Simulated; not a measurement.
# Al₂ClFH₂ with the probe F-: a probe moved round a molecule

Aim: map the energy of Al₂ClFH₂ (SMILES [F][Al]([AlH2])[Cl]) with the probe F- over two coordinates, and find its wells, ridges and stiffness.

Program: an electronic-structure code. Level of theory: RHF/def2-SVPD. These are calculated values, not measurements.

## 1. The starting structure

SMILES `[F][Al]([AlH2])[Cl]`, 6 atoms, charge 0, spin multiplicity 1.

Atoms are counted from 1 here; the program's logs count them from 0.

Bond lengths: F1–Al2 1.699 Å, Al2–Al3 2.593 Å, Al2–Cl4 2.136 Å, Al3–H5 1.599 Å, Al3–H6 1.599 Å. Angles: F1–Al2–Al3 121.2°, F1–Al2–Cl4 115.3°, Al3–Al2–Cl4 123.5°, Al2–Al3–H5 119.4°, Al2–Al3–H6 120.1°, H5–Al3–H6 120.5°.

Coordinates:

```xyz
6
Al2ClFH2
F    -1.56033   -1.67731    1.19678
Al   -0.75190   -0.95325   -0.11004
Al    0.82748    1.07236    0.24265
Cl   -1.14288   -1.82302   -2.02115
H     1.52949    1.74949   -1.02393
H     1.09814    1.63173    1.71569
```

This geometry comes from a loose relaxation at PBE in a small basis, which is not shown.

## 2. Geometry optimisation

File input.yaml:

```yaml
crystal:
  periodic: [false, false, false]
  atoms:
    - { symbol: F, position_ang: [-1.560332, -1.677308, 1.196778] }
    - { symbol: Al, position_ang: [-0.751901, -0.953249, -0.110036] }
    - { symbol: Al, position_ang: [0.827477, 1.072358, 0.242648] }
    - { symbol: Cl, position_ang: [-1.14288, -1.823019, -2.021151] }
    - { symbol: H, position_ang: [1.529489, 1.749487, -1.023927] }
    - { symbol: H, position_ang: [1.098137, 1.631731, 1.715688] }
basis:
  gaussian: { orbitals: def2-SVPD }
hamiltonian:
  xc: hf
output:
  forces: true
relax:
  f_tol: 0.003
  max_steps: 120
```

Command:

```
$ dft run input.yaml --threads 1 --pin off --max-ram 2560MiB --backend cpu --events-out ev --progress --plain --runs-dir out
```

The log of the run (excerpt; [...] marks lines left out):

```text
Warning: RAYON_NUM_THREADS=1 ignored (pool sized by the plan → 1); use --threads N
[...]
Functional definition: HF
[...]
1108 factors; integrals over basis functions are off by at most 3.5e-4 eV
[...]
mean field -28400.89395481 eV, -1043.7136020221 hartree, gradient 1.5e-5 eV, S^2 0.000000; 0 other end points of the search recorded, 0 dependent functions left out
[...]
reference -28400.89395481 eV, -1043.7136020221 hartree; 27, 27 occupied and 87, 87 virtual orbitals, 1108 factors
relax step   1: F+E_penalty+E_count = -28400.89395481 eV  Δ(F+E_penalty+E_count) = +0.000e0 eV  max|allowed force component| = 8.354e-1 eV/Å  Δτ_max = 0.0000 Å  (33 SCF iters, accepted)
[...]
relax step   6: F+E_penalty+E_count = -28400.92217724 eV  Δ(F+E_penalty+E_count) = -8.544e-5 eV  max|allowed force component| = 3.519e-3 eV/Å  Δτ_max = 0.0040 Å  (26 SCF iters, accepted)
[...]
relax step   7: F+E_penalty+E_count = -28400.92223045 eV  Δ(F+E_penalty+E_count) = -5.321e-5 eV  max|allowed force component| = 1.999e-3 eV/Å  Δτ_max = 0.0129 Å  (33 SCF iters, accepted)
1108 factors; integrals over basis functions are off by at most 3.5e-4 eV
[...]
mean field -28400.92223045 eV, -1043.7146411325 hartree, gradient 3.5e-5 eV, S^2 0.000000; 1 other end points of the search recorded, 0 dependent functions left out
[...]
reference -28400.92223045 eV, -1043.7146411325 hartree; 27, 27 occupied and 87, 87 virtual orbitals, 1108 factors
Total energy: -28400.92223045 eV, -1043.7146411325 hartree
Atom 0 at    -1.561094    -1.666577     1.158397 Å, force     0.000019     0.001853    -0.000042 eV/Å
Atom 1 at    -0.757743    -0.955194    -0.109477 Å, force    -0.001653    -0.001516    -0.001219 eV/Å
Atom 2 at     0.833972     1.079386     0.245285 Å, force     0.001815    -0.001387    -0.000304 eV/Å
Atom 3 at    -1.152095    -1.851208    -1.996223 Å, force     0.001038    -0.000156     0.001308 eV/Å
Atom 4 at     1.522312     1.768036    -0.999890 Å, force    -0.001151     0.001999     0.000236 eV/Å
Atom 5 at     1.114639     1.625557     1.701908 Å, force    -0.000068    -0.000793     0.000021 eV/Å
Dipole moment:     0.315034     0.403037     0.067362 e Å
```

Wall time 19 s (1 thread of Arm Neoverse V2, shared host); peak memory 0.23 GiB.

The steps of the relaxation:

```csv
step,energy from step 1 (eV),largest force component (eV/Å)
1,0.0000,0.8354
2,-0.0191,0.4297
3,-0.0262,0.2325
4,-0.0281,0.0481
5,-0.0281,0.0212
6,-0.0282,0.0035
7,-0.0283,0.0020
```

Bonds that changed most:

```csv
bond,before (Å),after (Å),change (Å)
F1–Al2,1.699,1.661,-0.038
Al3–H6,1.599,1.581,-0.018
Al3–H5,1.599,1.581,-0.018
Al2–Al3,2.593,2.607,+0.015
Al2–Cl4,2.136,2.126,-0.010
```

## 3. Reference: F− by itself

File input.yaml:

```yaml
crystal:
  periodic: [false, false, false]
  atoms:
    - { symbol: F, position_ang: [0.0, 0.0, 0.0] }
total_charge: -1
basis:
  gaussian: { orbitals: def2-SVPD }
hamiltonian:
  xc: hf
```

Command:

```
$ dft run input.yaml --threads 1 --pin off --max-ram 2560MiB --backend cpu --events-out ev --progress --plain --runs-dir out
```

The log of the run:

```text
Warning: RAYON_NUM_THREADS=1 ignored (pool sized by the plan → 1); use --threads N
Engine: dft, aarch64-unknown-linux-gnu
Functional definition: HF
  exchange = exact_x
  correlation = 0
184 factors; their error is unknown
mean field evaluation 1: about -2700.6682 eV, gradient 3.9e1 eV
mean field evaluation 2: about -2701.6895 eV, gradient 3.1e1 eV
mean field evaluation 4: about -2703.0516 eV, gradient 1.2e-1 eV
mean field evaluation 8: about -2703.1861 eV, gradient 1.5e-4 eV
mean field -2703.18607270 eV, -99.3402558863 hartree, gradient 3.6e-6 eV, S^2 0.000000; 0 other end points of the search recorded, 0 dependent functions left out
reference -2703.18607270 eV, -99.3402558863 hartree; 5, 5 occupied and 18, 18 virtual orbitals, 184 factors
Total energy: -2703.18607270 eV, -99.3402558863 hartree
```

Run time: 0.05 s. Hardware: 1 thread of Arm Neoverse V2, shared host; peak memory 0.055 GiB.

## 4. The grid

The probe is moved over a plane parallel to the molecule's main plane, 2.37 Å above it (x and y are the axes of that plane, centred on the molecule).

- x of the probe's F atom: 15 values from −4.62 to 4.62 Å
- y of the probe's F atom: 11 values from −3.30 to 3.30 Å

Nothing else is relaxed (molecule and probe rigid). Energies count from molecule and probe far apart, each relaxed in its own basis (no counterpoise correction). Points are written as (first, second).

The probe F- moves over a plane: parallel to the molecule's main plane, 2.37 Å above it. The molecule is turned into the frame of its main axes, as the inputs below show.

Below, 3 of the grid's runs; all are launched alike.

## 5. The run at (1.98 Å, 0.00 Å)

File input.yaml:

```yaml
crystal:
  periodic: [false, false, false]
  atoms:
    - { symbol: F, position_ang: [-0.654425, -1.683383, 1.7e-05] }
    - { symbol: Al, position_ang: [-0.112376, -0.113311, -4.2e-05] }
    - { symbol: Al, position_ang: [2.431703, 0.458168, 1.2e-05] }
    - { symbol: Cl, position_ang: [-1.664902, 1.338526, 1.3e-05] }
    - { symbol: H, position_ang: [2.900768, 1.965962, 0.071047] }
    - { symbol: H, position_ang: [3.506983, -0.698251, -0.072747] }
    - { symbol: F, position_ang: [1.98, 0.0, 2.37] }
total_charge: -1
basis:
  gaussian: { orbitals: def2-SVPD }
hamiltonian:
  xc: hf
output:
  forces: true
```

Command:

```
$ dft run input.yaml --threads 1 --pin off --max-ram 2560MiB --backend cpu --events-out ev --progress --plain --runs-dir out
```

The log of the run (excerpt; [...] marks lines left out):

```text
Warning: RAYON_NUM_THREADS=1 ignored (pool sized by the plan → 1); use --threads N
[...]
Functional definition: HF
[...]
1269 factors; integrals over basis functions are off by at most 1.0e-3 eV
[...]
mean field -31106.74500208 eV, -1143.1517939173 hartree, gradient 3.7e-5 eV, S^2 0.000000; 0 other end points of the search recorded, 0 dependent functions left out
[...]
reference -31106.74500208 eV, -1143.1517939173 hartree; 32, 32 occupied and 105, 105 virtual orbitals, 1269 factors
Total energy: -31106.74500208 eV, -1143.1517939173 hartree
Atom 0 at    -0.654425    -1.683383     0.000017 Å, force    -0.502433    -0.392594     0.034485 eV/Å
Atom 1 at    -0.112376    -0.113311    -0.000042 Å, force     1.588868     0.079614    -0.091968 eV/Å
Atom 2 at     2.431703     0.458168     0.000012 Å, force    -0.696145    -0.651916     2.935463 eV/Å
Atom 3 at    -1.664902     1.338526     0.000013 Å, force    -0.730791     0.340088     0.064880 eV/Å
Atom 4 at     2.900768     1.965962     0.071047 Å, force     0.122538     0.240966    -0.355369 eV/Å
Atom 5 at     3.506983    -0.698251    -0.072747 Å, force     0.212619    -0.061837    -0.561915 eV/Å
Atom 6 at     1.980000     0.000000     2.370000 Å, force     0.005345     0.445679    -2.025576 eV/Å
Dipole moment:    -0.931650     0.172185    -1.122441 e Å
```

It took 3.4 s on 1 thread of Arm Neoverse V2, shared host; peak memory 0.29 GiB.

That is −61 kcal/mol from the zero.

## 6. The run at (4.62 Å, −3.30 Å)

input.yaml, as its differences from that of step 5:

```diff
@@ -9,3 +9,3 @@
     - { symbol: H, position_ang: [3.506983, -0.698251, -0.072747] }
-    - { symbol: F, position_ang: [1.98, 0.0, 2.37] }
+    - { symbol: F, position_ang: [4.62, -3.3, 2.37] }
 total_charge: -1
```

Command:

```
$ dft run input.yaml --threads 1 --pin off --max-ram 2560MiB --backend cpu --events-out ev --progress --plain --runs-dir out
```

The log of the run (excerpt; [...] marks lines left out):

```text
Warning: RAYON_NUM_THREADS=1 ignored (pool sized by the plan → 1); use --threads N
[...]
Functional definition: HF
[...]
1269 factors; integrals over basis functions are off by at most 1.0e-3 eV
[...]
mean field -31104.27609247 eV, -1143.0610631629 hartree, gradient 4.0e-5 eV, S^2 0.000000; 0 other end points of the search recorded, 0 dependent functions left out
[...]
reference -31104.27609247 eV, -1143.0610631629 hartree; 32, 32 occupied and 105, 105 virtual orbitals, 1269 factors
Total energy: -31104.27609247 eV, -1143.0610631629 hartree
Atom 0 at    -0.654425    -1.683383     0.000017 Å, force    -0.191819     0.057042    -0.059954 eV/Å
Atom 1 at    -0.112376    -0.113311    -0.000042 Å, force     0.440718    -0.220451     0.071342 eV/Å
Atom 2 at     2.431703     0.458168     0.000012 Å, force     0.336392    -0.392152     0.187803 eV/Å
Atom 3 at    -1.664902     1.338526     0.000013 Å, force    -0.305615     0.168793    -0.013753 eV/Å
Atom 4 at     2.900768     1.965962     0.071047 Å, force    -0.087757     0.157457    -0.021199 eV/Å
Atom 5 at     3.506983    -0.698251    -0.072747 Å, force    -0.139453     0.137435    -0.169827 eV/Å
Atom 6 at     4.620000    -3.300000     2.370000 Å, force    -0.052467     0.091875     0.005589 eV/Å
Dipole moment:    -3.201809     2.950801    -1.919330 e Å
```

It took 3.2 s on 1 thread of Arm Neoverse V2, shared host; peak memory 0.27 GiB.

Energy on the map's scale: −3.9 kcal/mol.

## 7. Point (−1.32 Å, 2.64 Å)

input.yaml, as its differences from that of step 6:

```diff
@@ -9,3 +9,3 @@
     - { symbol: H, position_ang: [3.506983, -0.698251, -0.072747] }
-    - { symbol: F, position_ang: [4.62, -3.3, 2.37] }
+    - { symbol: F, position_ang: [-1.32, 2.64, 2.37] }
 total_charge: -1
```

Command:

```
$ dft run input.yaml --threads 1 --pin off --max-ram 2560MiB --backend cpu --events-out ev --progress --plain --runs-dir out
```

The log of the run (excerpt; [...] marks lines left out):

```text
Warning: RAYON_NUM_THREADS=1 ignored (pool sized by the plan → 1); use --threads N
[...]
Functional definition: HF
[...]
1269 factors; integrals over basis functions are off by at most 1.0e-3 eV
[...]
mean field -31104.14098189 eV, -1143.0560979406 hartree, gradient 3.7e-5 eV, S^2 0.000000; 0 other end points of the search recorded, 0 dependent functions left out
[...]
reference -31104.14098189 eV, -1143.0560979406 hartree; 32, 32 occupied and 105, 105 virtual orbitals, 1269 factors
Total energy: -31104.14098189 eV, -1143.0560979406 hartree
Atom 0 at    -0.654425    -1.683383     0.000017 Å, force     0.074695    -0.496586    -0.035008 eV/Å
Atom 1 at    -0.112376    -0.113311    -0.000042 Å, force    -0.757651     1.187748     0.300071 eV/Å
Atom 2 at     2.431703     0.458168     0.000012 Å, force    -0.493347     0.064654     0.088967 eV/Å
Atom 3 at    -1.664902     1.338526     0.000013 Å, force     0.486514    -0.754955    -0.748799 eV/Å
Atom 4 at     2.900768     1.965962     0.071047 Å, force     0.182020    -0.016646    -0.066382 eV/Å
Atom 5 at     3.506983    -0.698251    -0.072747 Å, force     0.245827    -0.056663    -0.007260 eV/Å
Atom 6 at    -1.320000     2.640000     2.370000 Å, force     0.261942     0.072449     0.468411 eV/Å
Dipole moment:     1.403606    -1.607342    -1.660430 e Å
```

Run time: 3.5 s. Hardware: 1 thread of Arm Neoverse V2, shared host; peak memory 0.28 GiB.

That is −0.8 kcal/mol from the zero.

## 8. The map

165 points were computed. Energies in kcal/mol, from molecule and probe far apart, each relaxed in its own basis (no counterpoise correction):

| y of the probe's F atom (Å) ↓, x of the probe's F atom (Å) → | −4.62 | −3.96 | −3.30 | −2.64 | −1.98 | −1.32 | −0.66 | 0.00 | 0.66 | 1.32 | 1.98 | 2.64 | 3.30 | 3.96 | 4.62 |
| --- | --- | --- | --- | --- | --- | --- | --- | --- | --- | --- | --- | --- | --- | --- | --- |
| 3.30 | 2 | 2 | 1 | 1 | 0 | −1 | −4 | −7 | −9 | −10 | −10 | −9 | −8 | −7 | −6 |
| 2.64 | 2 | 2 | 2 | 2 | 2 | −1 | −6 | −12 | −16 | −18 | −18 | −16 | −13 | −11 | −8 |
| 1.98 | 2 | 2 | 2 | 3 | 5 | 1 | −10 | −20 | −26 | −30 | −30 | −27 | −22 | −16 | −12 |
| 1.32 | 2 | 2 | 2 | 4 | 5 | −3 | −19 | −34 | −41 | −45 | −47 | −44 | −35 | −24 | −16 |
| 0.66 | 3 | 2 | 2 | 1 | −2 | −15 | −35 | −50 | −55 | −57 | −61 | −57 | −45 | −30 | −18 |
| 0.00 | 3 | 2 | 1 | −2 | −10 | −26 | −46 | −59 | −60 | −59 | −61 | −57 | −43 | −28 | −17 |
| −0.66 | 3 | 2 | 1 | −3 | −11 | −24 | −40 | −51 | −52 | −51 | −49 | −44 | −33 | −22 | −14 |
| −1.32 | 3 | 3 | 1 | −1 | −5 | −12 | −21 | −31 | −35 | −35 | −34 | −29 | −22 | −15 | −11 |
| −1.98 | 3 | 3 | 3 | 2 | 0 | −2 | −6 | −13 | −19 | −21 | −21 | −18 | −14 | −11 | −8 |
| −2.64 | 3 | 4 | 4 | 4 | 3 | 3 | 0 | −4 | −9 | −11 | −12 | −11 | −9 | −7 | −6 |
| −3.30 | 3 | 4 | 4 | 4 | 4 | 4 | 2 | 0 | −3 | −5 | −6 | −6 | −6 | −5 | −4 |

On the same grid, largest force on an atom (eV/Å):

```
y of the probe's F atom (Å) ↓, x of the probe's F atom (Å) →  −4.62  −3.96  −3.30  −2.64  −1.98  −1.32  −0.66  0.00  0.66  1.32  1.98  2.64  3.30  3.96  4.62
                                                        3.30   0.77   0.89   1.02   1.13   1.19   1.17   1.08  0.95  0.82  0.85  0.97  1.01  0.99  0.93  0.84
                                                        2.64   0.84   0.99   1.16   1.33   1.44   1.44   1.34  1.21  1.05  1.18  1.40  1.46  1.38  1.24  1.07
                                                        1.98   0.88   1.07   1.28   1.51   1.92   1.93   1.71  1.63  1.42  1.65  2.11  2.26  2.08  1.73  1.37
                                                        1.32   0.89   1.09   1.34   1.62   2.40   2.57   2.35  2.34  1.95  2.09  2.91  3.25  2.97  2.34  1.70
                                                        0.66   0.87   1.07   1.32   1.62   2.06   2.64   3.22  3.20  2.54  2.22  3.29  3.81  3.53  2.71  1.88
                                                        0.00   0.83   1.02   1.28   1.64   2.25   3.15   3.85  3.79  2.98  2.08  3.09  3.63  3.34  2.55  1.77
                                                       −0.66   0.78   0.96   1.22   1.61   2.26   3.14   3.82  3.80  3.07  2.15  2.46  2.85  2.59  2.00  1.46
                                                       −1.32   0.72   0.90   1.14   1.50   2.01   2.65   3.15  3.19  2.70  2.00  1.72  1.93  1.77  1.44  1.14
                                                       −1.98   0.68   0.83   1.05   1.34   1.70   2.07   2.35  2.39  2.12  1.70  1.32  1.24  1.18  1.04  0.89
                                                       −2.64   0.63   0.77   0.95   1.18   1.43   1.66   1.80  1.80  1.65  1.39  1.14  0.92  0.83  0.78  0.70
                                                       −3.30   0.58   0.69   0.84   1.01   1.19   1.34   1.42  1.41  1.31  1.14  0.96  0.81  0.68  0.59  0.55
```

## 9. Results

```
                       quantity                                                                             value
                   lowest point                           (1.98 Å, 0.00 Å) [nearest 1 Al at 2.46 Å], −61 kcal/mol
         highest computed point                                   (−1.98 Å, 1.32 Å), 66 kcal/mol above the lowest
largest force on an atom (eV/Å)  0.55 at (4.62 Å, −3.30 Å) to 3.85 at (−0.66 Å, 0.00 Å); 3.09 at the lowest point
        time for the whole task                                                   10 min on 1 thread, shared host
```

In words: The lowest computed point is at (1.98 Å, 0.00 Å) [nearest 1 Al at 2.46 Å], −61 kcal/mol from molecule and probe far apart, each relaxed in its own basis (no counterpoise correction). The grid is coarse, so the true minimum lies between grid points and may sit elsewhere than the lowest one. The highest computed point, (−1.98 Å, 1.32 Å) [nearest 1 Cl at 2.39 Å], lies 66 kcal/mol above the lowest. Near the minimum the curvatures are about 0.78 and 1.5 eV/Å² along the soft and the stiff direction. Between some neighbouring points the energy changes steeply; a change of electronic state there was not ruled out. Without a counterpoise correction the wells come out somewhat too deep.
